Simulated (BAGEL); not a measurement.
# A workflow on C4H4Si (SMILES C#C[SiH2]C#C), part 2 of 2

BAGEL 1.2.2.

**4. A single-point energy at CASPT2(2,2)/cc-pVDZ (density fitting with svp-jkfit) (run 3)**

Input file calc.json:

```json
{ "bagel" : [

{
  "title" : "molecule",
  "basis" : "cc-pvdz.json",
  "df_basis" : "svp-jkfit",
  "angstrom" : false,
  "geometry" : [
    { "atom" : "C", "xyz" : [  8.48946800, -4.11985051,  3.30815455 ] },
    { "atom" : "C", "xyz" : [  7.08899197, -4.59265998,  1.57489775 ] },
    { "atom" : "Si", "xyz" : [  4.99989974, -5.34023564, -1.05597896 ] },
    { "atom" : "C", "xyz" : [ -2.36763786,  0.86851813, -1.22529842 ] },
    { "atom" : "C", "xyz" : [ -4.12073679,  2.32190649, -1.28822630 ] },
    { "atom" : "H", "xyz" : [  9.72440403, -3.69730774,  4.84280114 ] },
    { "atom" : "H", "xyz" : [  6.42966653, -5.14672768, -3.45479730 ] },
    { "atom" : "H", "xyz" : [  4.00949428, -7.93955392, -0.74171750 ] },
    { "atom" : "H", "xyz" : [ -5.66880043,  3.60994382, -1.33905993 ] }
  ]
},
{
  "title" : "hf"
},
{
  "title" : "casscf",
  "nstate" : 1,
  "nact" : 2,
  "nclosed" : 20,
  "active" : [19, 22],
  "maxiter" : 200,
  "natocc" : true
},
{
  "title" : "print",
  "file" : "orbitals.molden",
  "orbitals" : true
},
{
  "title" : "smith",
  "method" : "caspt2",
  "ms" : true,
  "xms" : true,
  "sssr" : true,
  "shift" : 0.2,
  "shift_imag" : true,
  "ncore" : 9
}

]}
```

The basis set cc-pVDZ is read from a file made from the Basis Set Exchange's data (not shown).

Command:

```bash
$ BAGEL_NUM_THREADS=1 BAGEL calc.json > calc.out
```

What it wrote:

```text
* using 1 threads per process

  ===============================================================
  ===============================================================

  *** Geometry ***

  { "atom" : "C", "xyz" : [      8.489468,     -4.119851,      3.308155 ] },
  { "atom" : "C", "xyz" : [      7.088992,     -4.592660,      1.574898 ] },
  { "atom" : "Si", "xyz" : [      4.999900,     -5.340236,     -1.055979 ] },
  { "atom" : "C", "xyz" : [     -2.367638,      0.868518,     -1.225298 ] },
  { "atom" : "C", "xyz" : [     -4.120737,      2.321906,     -1.288226 ] },
  { "atom" : "H", "xyz" : [      9.724404,     -3.697308,      4.842801 ] },
  { "atom" : "H", "xyz" : [      6.429667,     -5.146728,     -3.454797 ] },
  { "atom" : "H", "xyz" : [      4.009494,     -7.939554,     -0.741718 ] },
  { "atom" : "H", "xyz" : [     -5.668800,      3.609944,     -1.339060 ] },

  Number of auxiliary basis functions:      500

  Since a DF basis is specified, we compute 2- and 3-index integrals:
    o Being stored without compression. Storage requirement is 0.035 GB

  Number of basis functions:       94
  Number of electrons      :       42

    * METHOD: MOLECULE                             0.23

  *** RHF ***

  === Nuclear Repulsion ===
   127.3473812589

      * DIIS with orbital gradients will be used.

  === RHF iteration (cc-pvdz.json) ===
      0       -442.12318364          0.01383384           0.06
      1       -441.72968694          0.01818316           0.06
      2       -442.26331553          0.00795787           0.06
      3       -442.29757630          0.00452333           0.06
      4       -442.31224297          0.00288777           0.06
      5       -442.32003437          0.00142099           0.06
      6       -442.32457023          0.00087669           0.06
      7       -442.32958927          0.00091198           0.06
      8       -442.33053446          0.00057318           0.06
      9       -442.33185289          0.00034010           0.06
     10       -442.33214458          0.00011467           0.08
     11       -442.33215709          0.00002857           0.08
     12       -442.33215930          0.00001560           0.08
     13       -442.33215955          0.00000956           0.08
     14       -442.33215970          0.00000299           0.08
     15       -442.33215974          0.00000231           0.09
     16       -442.33215978          0.00000207           0.08
     17       -442.33215982          0.00000197           0.06
     18       -442.33215984          0.00000193           0.06
     19       -442.33215989          0.00000192           0.06
     20       -442.33215995          0.00000191           0.06
     21       -442.33215999          0.00000190           0.06
     22       -442.33216031          0.00000185           0.06
     23       -442.33216083          0.00000196           0.06
     24       -442.33216091          0.00000182           0.06
     25       -442.33216099          0.00000232           0.06
     26       -442.33216153          0.00000199           0.06
     27       -442.33216197          0.00000150           0.06
     28       -442.33216271          0.00000849           0.06
     29       -442.33216267          0.00000133           0.06
     30       -442.33216290          0.00001243           0.08
     31       -442.33216294          0.00000351           0.08
     32       -442.33216314          0.00000127           0.08
     33       -442.33216319          0.00000222           0.08
     34       -442.33216321          0.00000045           0.08
     35       -442.33216322          0.00000025           0.08
     36       -442.33216324          0.00000035           0.08
     37       -442.33216324          0.00000018           0.07
     38       -442.33216324          0.00000012           0.06
     39       -442.33216324          0.00000010           0.06
     40       -442.33216324          0.00000008           0.06
     41       -442.33216325          0.00000005           0.06
     42       -442.33216325          0.00000003           0.06
     43       -442.33216325          0.00000003           0.06
     44       -442.33216325          0.00000001           0.06
    * SCF iteration converged.

    * Permanent dipole moment:
           (   -5.039276,     3.649485,    -0.732517) a.u.

    * METHOD: HF                                   3.16

  ---------------------------
      CASSCF calculation
  ---------------------------

    ==== Active orbitals : =====
         Orbital 19
         Orbital 22
    ============================

    * nstate   :      1
    * nclosed  :     20
    * nact     :      2
    * nvirt    :     72
  === CASSCF iteration (cc-pvdz.json) ===

    * Using the second-order algorithm

      0  0      -442.36473821     1.58e-02      0.02

      1  0      -442.45107639     2.95e-03      0.48

      2  0      -442.45730529     7.63e-04      0.50

      3  0      -442.45751482     7.61e-05      0.40

      4  0      -442.45751793     1.86e-05      0.46

      5  0      -442.45751810     4.63e-06      0.49

      6  0      -442.45751811     1.15e-06      0.39

      7  0      -442.45751811     2.86e-07      0.42

      8  0      -442.45751811     7.11e-08      0.47

      9  0      -442.45751811     1.77e-08      0.27

     10  0      -442.45751811     4.41e-09      0.25

    * Second-order optimization converged. *

     guess   0:   closed 1.                   open ..

  === FCI iteration ===

      0  0      -442.26734560     1.12e-01      0.00
      1  0      -442.43372061     4.07e-02      0.00
      2  0 *    -442.45751811     4.55e-16      0.00

     * ci vector, state   0, <S^2> = 0.0000
       2.     0.7312087018
       .2    -0.6821538202

    * METHOD: CASSCF                               4.29

    * METHOD: PRINT                                0.01

  === SMITH program ===

    * freezing 9 orbitals

    * Approximate memory requirement for SMITH calulation per MPI process:
      o Storage requirement for T-amplitude, lambda, and residual is 0.03 GB
      o Storage requirement for MO integrals is 0.01 GB
    * Calculating and saving rdm4f

    * Zeroth order energy : state  0       -0.4185762212

    * CASPT2 iteration is performed using orthogonal basis

      -------------------------------------------  CASPT2 iteration  ---------------------------------------------------
       #      aibj      arbs      arbi      airj      risj      airs      arst      rist         Etot      error   time
      ------------------------------------------------------------------------------------------------------------------

       0  -0.48854  -0.00005  -0.04805  -0.01815  -0.00001  -0.00919  -0.00000   0.00000   -0.5639807  0.0004630   0.11
       1  -0.48856  -0.00005  -0.04810  -0.01816  -0.00001  -0.00928  -0.00000  -0.00000   -0.5641533  0.0000503   0.10
       2  -0.48856  -0.00005  -0.04810  -0.01816  -0.00001  -0.00928  -0.00000  -0.00000   -0.5641555  0.0000054   0.10
       3  -0.48856  -0.00005  -0.04810  -0.01816  -0.00001  -0.00928  -0.00000  -0.00000   -0.5641556  0.0000007   0.10

      ------------------------------------------------------------------------------------------------------------------

    * CASPT2 energy : state  0     -443.0271791266
        w/o shift correction       -443.0216736790
        reference weight              0.7994138563

    * METHOD: SMITH                                0.65

  ===============================================================
```

Run time: 8.7 s. Hardware: 1 thread of Arm Neoverse V2, shared host; peak memory 0.21 GiB.

**5. Summary of results**

What follows sums up all 2 parts.

```
                                quantity          value
         run 1, HF/cc-pVDZ: total energy  -442.33216 Eh
        run 1, HF/cc-pVDZ: dipole moment        15.92 D
          run 1, HF/cc-pVDZ: HOMO energy       -7.28 eV
          run 1, HF/cc-pVDZ: LUMO energy       -3.63 eV
        run 1, HF/cc-pVDZ: HOMO–LUMO gap        3.65 eV
run 2, NEVPT2(2,2)/cc-pVDZ: total energy  -443.01775 Eh
run 3, CASPT2(2,2)/cc-pVDZ: total energy  -443.02718 Eh
```

In words: One bond (run 1, HF/cc-pVDZ) is far stretched, which a spin-restricted single reference describes badly; a broken-symmetry solution may lie lower.
